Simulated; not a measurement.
# HfBiO: what a guessed cell relaxes into, part 3 of 4

Where does this trial cell of HfBiO go when cell and atoms are let free?

DFT PBE, scalar-relativistic, plane waves, PAW. The steps go on from the part before.

## 4. Coarse relaxation, continued

The end of the coarse run is made exact in the group found at a tolerance of 0.06 Å and reduced to its primitive cell.

input.yaml

```yaml
crystal:
  lattice:
    - [3.5673832675, 0.0, 0.0]
    - [0.0, 3.5673832675, 0.0]
    - [0.0, 0.0, 10.2062091371]
  atoms:
    - { symbol: Hf, position: [0.0, 0.5, 0.8821813239] }
    - { symbol: Hf, position: [0.5, 0.0, 0.1178186761] }
    - { symbol: Bi, position: [0.0, 0.5, 0.3200756118] }
    - { symbol: Bi, position: [0.5, 0.0, 0.6799243882] }
    - { symbol: O, position: [0.0, 0.0, 0.0] }
    - { symbol: O, position: [0.5, 0.5, 0.0] }
basis:
  ecutwfc: 420
kpoints:
  mp_grid: { grid: [6, 6, 2] }
hamiltonian:
  xc: pbe
scf:
  occupations: { method: gaussian, width: 0.1 }
  lower_state_search: "off"
output:
  forces: true
  stress: true
  eigenvalues: true
relax:
  adjacent_minimum: "off"
  f_tol: 0.04
  max_steps: 70
  cell: { stress_tol: 0.4 }
```

On the command line:

```
$ dft run input.yaml --threads 1 --pin off --max-ram 2560MiB --backend cpu --events-out ev --progress --plain --runs-dir out
```

The program printed:

```text
Warning: RAYON_NUM_THREADS=1 ignored (pool sized by the plan → 1); use --threads N
Engine: dft, x86_64-unknown-linux-gnu
Pseudopotentials: kind: paw
Pseudopotential: Hf, paw, valence charge 26, recommended cutoff 420 eV (normal), Hf.paw
Pseudopotential: Bi, paw, valence charge 15, recommended cutoff 420 eV (normal), Bi.paw
Pseudopotential: O, paw, valence charge 6, recommended cutoff 420 eV (normal), O.paw
Functional definition: PBE
  parameter kappa = 0.804
  parameter beta = 0.06672455060314922
  exchange = pbe_x(kappa = kappa, mu = beta*pi^2/3)
  correlation = pbe_c(beta = beta)
Crystal: 6 atoms, lattice volume = 129.886 Å³
Basis set: ecut = 420 eV, 2527 PW (Γ), exchange–correlation on 48×48×144 points (8 copies of the dense FFT grid, shifted against one another)
Bands: 57, of which v1, the nominal top of the filled ones, is band 47 counted from 1 (46 counted from 0)
Symmetry: 16 space group operations
Space group: P4/nmm (ITA 129), of the structure as read, at distance tolerance 5.1e-5 Å
k-points: 20 of 72
Non-local potential: Hf, projectors of the file, l = 0: 3, l = 1: 2, l = 2: 2, l = 3: 3
Non-local potential: Bi, projectors of the file, l = 0: 2, l = 1: 2, l = 2: 2, l = 3: 2
Non-local potential: O, projectors of the file, l = 0: 2, l = 1: 2, l = 2: 1
PAW form: soft (Blöchl's): semilocal exchange-correlation on the pseudo side does not see the compensation charge
PAW one-centre angular grid: Hf, 590 points (default); XC on 64 Gauss nodes
PAW one-centre angular grid: Bi, 590 points (default); XC on 64 Gauss nodes
PAW one-centre angular grid: O, 110 points (default); XC on 64 Gauss nodes
Initial density: superposition of atomic densities (neutral atoms: chi_scale 0, normalization atom), corrected by the library's trained network
Initial wavefunctions: pseudopotential atomic-orbital guess
Functional: x = pbe(κ = 0.804, μ = 0.2195149727645171), c = pbe(β = 0.06672455060314922)
SCF iter   1: F=—  HF=-57376.040113 eV  |F-HF|=—  |Δ(HF+E_count)|=         —  Δρ=3.93e-3  dr2=3.67e-2  ethr=1.77e-3  ⟨swp⟩=5.5  Hψ=3786  notcnv=0  defer=8
preconditioner: auto → LDOS  [metal: Δε(μ)=0.024 eV  Ē_g=18.598 eV  σ=0.100 eV  W_gap=0.13  n_scr=48 (ndim 8)  ℏωp=30.9 eV  f_vac=0.089  D(μ)=5.24/eV (n_scr^D=48)  β→1.0]
SCF iter   2: F=—  HF=-57376.037039 eV  |F-HF|=—  |Δ(HF+E_count)|=   3.07e-3  Δρ=1.42e-3  dr2=2.78e-3  ethr=3.91e-5  ⟨swp⟩=2.2  Hψ=1893  notcnv=0  defer=12
SCF iter   3: F=—  HF=-57376.036941 eV  |F-HF|=—  |Δ(HF+E_count)|=   9.80e-5  Δρ=9.43e-4  dr2=2.05e-3  ethr=2.96e-6  ⟨swp⟩=2.0  Hψ=1958  notcnv=0  defer=12
SCF iter   4: F=—  HF=-57376.036513 eV  |F-HF|=—  |Δ(HF+E_count)|=   4.28e-4  Δρ=2.68e-4  dr2=2.43e-4  ethr=2.18e-6  ⟨swp⟩=2.0  Hψ=1958  notcnv=0  defer=12
SCF iter   5: F=—  HF=-57376.036490 eV  |F-HF|=—  |Δ(HF+E_count)|=   2.31e-5  Δρ=1.28e-4  dr2=4.54e-5  ethr=2.59e-7  ⟨swp⟩=2.0  Hψ=1953  notcnv=0  defer=12
SCF iter   6: F=—  HF=-57376.036343 eV  |F-HF|=—  |Δ(HF+E_count)|=   1.47e-4  Δρ=5.81e-5  dr2=6.05e-6  ethr=4.83e-8  ⟨swp⟩=2.0  Hψ=1998  notcnv=0  defer=12
SCF iter   7: F=—  HF=-57376.036342 eV  |F-HF|=—  |Δ(HF+E_count)|=   5.84e-7  Δρ=2.06e-5  dr2=9.74e-7  ethr=6.44e-9  ⟨swp⟩=2.0  Hψ=1954  notcnv=0  defer=12
SCF iter   8: F=-57376.036342 eV  HF=-57376.036342 eV  |F-HF|=3.14e-8  |Δ(HF+E_count)|=   3.33e-8  Δρ=6.47e-6  dr2=3.86e-8  ethr=1.06e-10  ⟨swp⟩=9.6  Hψ=5482  notcnv=0
SCF 1 converged in 8 iterations: F = -57376.036342 eV  dr2 = 3.86e-8
relax step   1: F+E_penalty+E_count = -57376.03634210 eV  Δ(F+E_penalty+E_count) = +0.000e0 eV  max|allowed force component| = 9.198e-2 eV/Å  Δτ_max = 0.0000 Å  P = +0.688 GPa  Ω = 129.886 Å³  (8 SCF iters, dr2 threshold 1.00e-7 eV, accepted)
Crystal: 6 atoms, lattice volume = 130.981 Å³
Basis set: ecut = 420 eV, 2535 PW (Γ), exchange–correlation on 48×48×144 points (8 copies of the dense FFT grid, shifted against one another)
Initial density: handed on by an earlier stage of this run
Initial wavefunctions: those handed on with the density
iter 1 solved again at ethr=3.53e-6 eV; its pass at ethr=3.10e-3 eV (dr2=3.32e-3 eV) is discarded
SCF iter   1: F=—  HF=-57376.033660 eV  |F-HF|=—  |Δ(HF+E_count)|=         —  Δρ=1.38e-3  dr2=3.11e-3  ethr=3.53e-6  ⟨swp⟩=2.5  Hψ=4841  notcnv=0
preconditioner: auto → LDOS  [metal: Δε(μ)=0.024 eV  Ē_g=16.039 eV  σ=0.100 eV  W_gap=0.14  n_scr=48 (ndim 8)  ℏωp=28.7 eV  f_vac=0.088  D(μ)=5.40/eV (n_scr^D=48)  β→1.0]
SCF iter   2: F=—  HF=-57376.033503 eV  |F-HF|=—  |Δ(HF+E_count)|=   1.57e-4  Δρ=1.08e-3  dr2=3.17e-3  ethr=3.31e-6  ⟨swp⟩=2.0  Hψ=2040  notcnv=0
SCF iter   3: F=—  HF=-57376.032864 eV  |F-HF|=—  |Δ(HF+E_count)|=   6.39e-4  Δρ=1.80e-4  dr2=6.56e-5  ethr=3.31e-6  ⟨swp⟩=2.0  Hψ=1945  notcnv=0
SCF iter   4: F=—  HF=-57376.032782 eV  |F-HF|=—  |Δ(HF+E_count)|=   8.24e-5  Δρ=7.50e-5  dr2=2.15e-5  ethr=6.98e-8  ⟨swp⟩=2.5  Hψ=1828  notcnv=0
SCF iter   5: F=—  HF=-57376.032780 eV  |F-HF|=—  |Δ(HF+E_count)|=   1.90e-6  Δρ=3.53e-5  dr2=3.14e-6  ethr=2.29e-8  ⟨swp⟩=2.0  Hψ=1371  notcnv=0
SCF iter   6: F=-57376.032779 eV  HF=-57376.032780 eV  |F-HF|=2.51e-7  |Δ(HF+E_count)|=   3.53e-7  Δρ=9.46e-6  dr2=3.14e-7  ethr=6.38e-10  ⟨swp⟩=6.8  Hψ=4799  notcnv=0
SCF 2 converged in 6 iterations: F = -57376.032779 eV  dr2 = 3.14e-7
relax step   2: F+E_penalty+E_count = -57376.03277939 eV  Δ(F+E_penalty+E_count) = +3.563e-3 eV  max|allowed force component| = 1.613e-1 eV/Å  Δτ_max = 0.0264 Å  P = -0.475 GPa  Ω = 130.981 Å³  energy of the carried Pulay correction = -1.652e-3 eV  (6 SCF iters, dr2 threshold 6.00e-7 eV, rejected (line search))
Crystal: 6 atoms, lattice volume = 131.081 Å³
iter 1 solved again at ethr=1.70e-6 eV; its pass at ethr=3.10e-3 eV (dr2=1.60e-3 eV) is discarded
SCF iter   1: F=—  HF=-57376.037300 eV  |F-HF|=—  |Δ(HF+E_count)|=         —  Δρ=1.13e-3  dr2=1.66e-3  ethr=1.70e-6  ⟨swp⟩=2.8  Hψ=4245  notcnv=0
preconditioner: auto → LDOS  [metal: Δε(μ)=0.020 eV  Ē_g=16.045 eV  σ=0.100 eV  W_gap=0.11  n_scr=48 (ndim 8)  ℏωp=28.6 eV  f_vac=0.093  D(μ)=5.53/eV (n_scr^D=48)  β→1.0]
SCF iter   2: F=—  HF=-57376.037252 eV  |F-HF|=—  |Δ(HF+E_count)|=   4.77e-5  Δρ=7.70e-4  dr2=2.65e-3  ethr=1.70e-6  ⟨swp⟩=2.0  Hψ=1918  notcnv=0
SCF iter   3: F=—  HF=-57376.036861 eV  |F-HF|=—  |Δ(HF+E_count)|=   3.92e-4  Δρ=2.14e-4  dr2=3.08e-4  ethr=1.70e-6  ⟨swp⟩=2.0  Hψ=1918  notcnv=0
SCF iter   4: F=—  HF=-57376.036831 eV  |F-HF|=—  |Δ(HF+E_count)|=   2.93e-5  Δρ=7.57e-5  dr2=3.35e-5  ethr=3.28e-7  ⟨swp⟩=1.8  Hψ=1174  notcnv=0
SCF iter   5: F=—  HF=-57376.036666 eV  |F-HF|=—  |Δ(HF+E_count)|=   1.65e-4  Δρ=2.09e-5  dr2=1.05e-6  ethr=3.57e-8  ⟨swp⟩=2.0  Hψ=1203  notcnv=0
SCF iter   6: F=—  HF=-57376.036702 eV  |F-HF|=—  |Δ(HF+E_count)|=   3.55e-5  Δρ=1.10e-5  dr2=1.38e-7  ethr=1.11e-9  ⟨swp⟩=2.0  Hψ=2037  notcnv=0
SCF iter   7: F=—  HF=-57376.036702 eV  |F-HF|=—  |Δ(HF+E_count)|=   5.81e-8  Δρ=3.53e-6  dr2=1.19e-8  ethr=1.47e-10  ⟨swp⟩=2.0  Hψ=2080  notcnv=0
SCF iter   8: F=-57376.036702 eV  HF=-57376.036702 eV  |F-HF|=6.04e-10  |Δ(HF+E_count)|=   1.11e-8  Δρ=1.33e-6  dr2=2.41e-9  ethr=4.09e-12  ⟨swp⟩=5.5  Hψ=4756  notcnv=0
SCF 3 converged in 8 iterations: F = -57376.036702 eV  dr2 = 2.41e-9
relax step   3: F+E_penalty+E_count = -57376.03670170 eV  Δ(F+E_penalty+E_count) = -3.596e-4 eV  max|allowed force component| = 1.031e-2 eV/Å  Δτ_max = 0.0058 Å  P = -0.109 GPa  Ω = 131.081 Å³  energy of the carried Pulay correction = -1.801e-3 eV  (8 SCF iters, accepted)
Initial wavefunctions: pseudopotential atomic-orbital guess (no wavefunctions were taken with the density)
iter 1 solved again at ethr=1.13e-7 eV; its pass at ethr=3.10e-3 eV (dr2=1.07e-4 eV) is discarded
SCF iter   1: F=—  HF=-57376.038609 eV  |F-HF|=—  |Δ(HF+E_count)|=         —  Δρ=9.18e-5  dr2=6.81e-7  ethr=1.13e-7  ⟨swp⟩=4.0  Hψ=7173  notcnv=0
preconditioner: auto → LDOS  [metal: Δε(μ)=0.019 eV  Ē_g=16.044 eV  σ=0.100 eV  W_gap=0.11  n_scr=48 (ndim 8)  ℏωp=28.6 eV  f_vac=0.093  D(μ)=5.47/eV (n_scr^D=48)  β→1.0]
SCF iter   2: F=—  HF=-57376.038599 eV  |F-HF|=—  |Δ(HF+E_count)|=   9.99e-6  Δρ=2.34e-5  dr2=5.05e-7  ethr=7.24e-10  ⟨swp⟩=2.0  Hψ=2079  notcnv=0
SCF iter   3: F=—  HF=-57376.038598 eV  |F-HF|=—  |Δ(HF+E_count)|=   7.87e-7  Δρ=7.90e-6  dr2=2.79e-8  ethr=5.37e-10  ⟨swp⟩=2.0  Hψ=2078  notcnv=0
SCF iter   4: F=-57376.038598 eV  HF=-57376.038598 eV  |F-HF|=3.03e-8  |Δ(HF+E_count)|=   4.61e-7  Δρ=2.19e-6  dr2=1.55e-9  ethr=4.09e-12  ⟨swp⟩=5.2  Hψ=5530  notcnv=0
SCF 4 converged in 4 iterations: F = -57376.038598 eV  dr2 = 1.55e-9
relax step   4: F+E_penalty+E_count = -57376.03859822 eV  Δ(F+E_penalty+E_count) = -1.897e-3 eV  max|allowed force component| = 1.029e-2 eV/Å  Δτ_max = 0.0000 Å  P = -0.088 GPa  Ω = 131.081 Å³  stress off target by 1.76e-1 GPa  SCF on the basis re-selected at this cell (its energy is not comparable with the rows above)  (4 SCF iters)
basis re-selected at this cell: Δ(F+E_penalty+E_count) = -1.897e-3 eV, ΔP = +0.021 GPa vs the last step (what re-selecting the basis moved, of the pressure what is left beyond the Pulay correction that the steps carried, after the strain that the cell walked since its last selection, with what the two solves' SCF thresholds leave and, on support functions, any second-order correction that the steps lacked; it is no measure of the basis error at this ecutwfc). This SCF's stress stands 1.76e-1 GPa from its target on what of the cell is left free (relax.cell.stress_tol is 4.00e-1 GPa) and its largest allowed force component is 1.03e-2 eV/Å (relax.f_tol is 4.00e-2 eV/Å): within both
SCF converged after 4 iterations
Free energy (F): -57376.038598 eV
Harris-Foulkes:  -57376.038598 eV  (|F-HF|=3.03e-8)
Internal energy: -57376.011235 eV  (E = F + TS)
E sigma→0 (E₀):  -57376.024916 eV
Entropy (-TS):   -0.027364 eV (-4.561 meV/atom)
Fermi energy:    13.149683 eV
--- Per-component energies (eV) ---
  E_band       = -444.034717
  E_kinetic    = 1796.427018
  E_local      = -24045.249624  (includes V_loc(G=0)·N_el)
  E_nonlocal   = -1274.216538
  E_hartree    = 10938.167250
  E_xc         = -1048.013128
  E_vxc        = -1006.584028  (∫ρ·V_xc dr)
  E_paw        = -35495.274081  (= ΣΔE_a)
  E_vpaw       = 2209.252505  (= ΣTr[D̂ρ^β])
  E_aug_tail   = 0.004072  (compensation charges beyond the density's cutoff)
  E_ewald      = -8247.856204
  E_smearing   = -0.027364  (= −TS)
  E_closure    = 0.000000  (closes the sum)
  Σ components = -57376.038598   (vs F -57376.038598, Δ=0.00e0)
--- Forces (eV/Å), atoms counted from 1 ---
  atom   1  Hf     0.00000000     0.00000000     0.00528399
  atom   2  Hf    -0.00000000    -0.00000000    -0.00528399
  atom   3  Bi     0.00000000     0.00000000     0.01029036
  atom   4  Bi    -0.00000000    -0.00000000    -0.01029036
  atom   5  O     -0.00000000     0.00000000    -0.00000000
  atom   6  O      0.00000000    -0.00000000     0.00000000
  max |Σ_I F_I| component: 2.60e-17 eV/Å
--- Stress (GPa, compression-positive) ---
       -0.175600      -0.000000      -0.000000
       -0.000000      -0.175600      -0.000000
       -0.000000      -0.000000       0.086877
  P = ⅓ Tr σ = -0.0881 GPa (-0.881 kbar)
--- Band table (eV; the first three rows and the last of 20) ---
  k-point 0: bands = ["-50.3933", "-50.3788", "-19.2836", "-19.0402", "-19.0402", "-18.9594", "-18.9465", "-18.9465", "-9.1466", "-9.1452", "-9.0307", "-9.0300", "-8.9974", "-8.9953", "-8.9804", "-8.9804", "-8.9762", "-8.9762", "-7.9142", "-6.8426", "-0.3282", "-0.3192", "-0.3192", "-0.3103", "-0.3062", "-0.3062", "-0.2931", "-0.2931", "-0.2892", "-0.2868", "-0.2811", "-0.2811", "-0.2691", "-0.1963", "1.6869", "1.7630", "5.1900", "5.3077", "5.3077", "6.1000", "8.5500", "8.5500", "9.6294", "12.2249", "13.9053", "14.2504", "14.2565", "14.4878", "14.4878", "14.6670", "14.6775", "14.6775", "15.7576", "16.2691", "16.8047", "18.3748", "18.3748"]
  k-point 1: bands = ["-50.3933", "-50.3788", "-19.2836", "-19.0402", "-19.0402", "-18.9594", "-18.9465", "-18.9465", "-9.1465", "-9.1453", "-9.0307", "-9.0300", "-8.9967", "-8.9961", "-8.9804", "-8.9804", "-8.9761", "-8.9761", "-7.9142", "-6.8426", "-0.3282", "-0.3192", "-0.3192", "-0.3103", "-0.3062", "-0.3062", "-0.2931", "-0.2931", "-0.2892", "-0.2866", "-0.2811", "-0.2811", "-0.2691", "-0.1963", "1.5439", "1.9357", "5.0942", "5.3080", "5.3080", "6.1000", "8.5494", "8.5494", "10.6210", "10.7636", "14.1809", "14.2576", "14.2609", "14.5201", "14.5201", "14.6531", "14.6531", "14.6670", "15.7576", "16.7964", "17.6577", "18.0966", "18.0966"]
  k-point 2: bands = ["-50.3912", "-50.3787", "-19.2817", "-19.1031", "-19.0309", "-18.9778", "-18.9561", "-18.9498", "-9.1258", "-9.1247", "-9.0390", "-9.0384", "-8.9900", "-8.9884", "-8.9861", "-8.9850", "-8.9796", "-8.9760", "-7.7946", "-6.8658", "-0.3299", "-0.3204", "-0.3171", "-0.3085", "-0.3069", "-0.3035", "-0.2958", "-0.2911", "-0.2900", "-0.2871", "-0.2847", "-0.2796", "-0.2704", "-0.2104", "1.9077", "2.0087", "5.3109", "5.4397", "5.6009", "6.1981", "8.1599", "8.2348", "10.1327", "12.1042", "12.2472", "12.5709", "14.2322", "14.3181", "14.5082", "14.5844", "15.1424", "15.3518", "16.0828", "16.4654", "17.3186", "17.5337", "17.7415"]
  k-point 19: bands = ["-50.3772", "-50.3772", "-19.3255", "-19.3255", "-19.0649", "-19.0649", "-19.0358", "-19.0358", "-9.1038", "-9.1038", "-9.0159", "-9.0159", "-9.0090", "-9.0090", "-8.9646", "-8.9646", "-8.9291", "-8.9291", "-6.9713", "-6.9713", "-0.3128", "-0.3128", "-0.3120", "-0.3120", "-0.3096", "-0.3096", "-0.3031", "-0.3031", "-0.2926", "-0.2926", "-0.2923", "-0.2923", "-0.2667", "-0.2667", "3.8700", "3.8700", "4.8917", "4.8917", "7.4161", "7.4161", "8.7582", "8.7582", "10.0769", "10.0769", "10.3001", "10.3001", "12.1987", "12.1987", "14.2112", "14.2112", "15.4457", "15.4457", "16.0749", "16.0749", "16.1623", "16.1623", "17.7479"]
--- Relaxed structure (3 steps of the walk, 2 accepted, 1 SCFs on fresh bases) ---
  F+E_penalty+E_count = -57376.03859822 eV   max|allowed force component| = 1.029e-2 eV/Å   (the final SCF, on the basis selected at the relaxed cell)
  cell:  # Å, volume = 131.0807 Å³
    - [3.578448398956204, -8.13992066148063e-34, 1.085322754864084e-33]
    - [-8.13992066148063e-34, 3.578448398956204, 6.783267217900525e-35]
    - [3.105085769256039e-33, 1.9406786057850243e-34, 10.236447393787955]
  atoms:
    - { symbol: Hf, position: [1.2709484059975959e-34, 0.49999999999999994, 0.8827462269719768] }
    - { symbol: Hf, position: [0.49999999999999994, -2.2494662053054766e-35, 0.1172537730280231] }
    - { symbol: Bi, position: [-2.2382188742789508e-34, 0.49999999999999994, 0.31995129881252854] }
    - { symbol: Bi, position: [0.49999999999999994, -2.2494662053054774e-35, 0.6800487011874714] }
    - { symbol: O, position: [-2.1369928950402042e-35, 4.498932410610956e-35, -1.1322107465266799e-34] }
    - { symbol: O, position: [0.49999999999999994, 0.49999999999999994, 1.1322107465266797e-34] }
```

Wall time 77 s (1 thread of Intel Xeon at 2.50GHz (Skylake/Cascade Lake), shared host); peak memory 0.5 GiB.

Relaxation path:

```
step  energy from step 1 (eV/cell)  largest force component (eV/Å)  pressure (GPa)  volume (Å³)
   1                        0.0000                          0.0920            0.69       129.89
   2                        0.0036                          0.1613           -0.47       130.98
   3                       -0.0004                          0.0103           -0.11       131.08
   4                       -0.0023                          0.0103           -0.09       131.08
```

Step 1 is the start. Step 4 repeats the geometry before it on a plane-wave basis chosen anew for that cell, so its energy need not be comparable with the rows above. Step 2 was tried and not accepted.

|  | before | after | change |
| --- | --- | --- | --- |
| a (Å) | 3.567 | 3.578 | +0.3 % |
| b (Å) | 3.567 | 3.578 | +0.3 % |
| c (Å) | 10.206 | 10.236 | +0.3 % |
| volume (Å³/atom) | 21.65 | 21.85 | +0.9 % |
| shortest distance (Å) | 2.151 | 2.155 | +0.2 % |
| space group (0.01 Å) | P4/nmm | P4/nmm | same |

The run keeps the 16 symmetry operations of the start, so it could not have lowered the symmetry.

(Continued in part 4 of 4.)
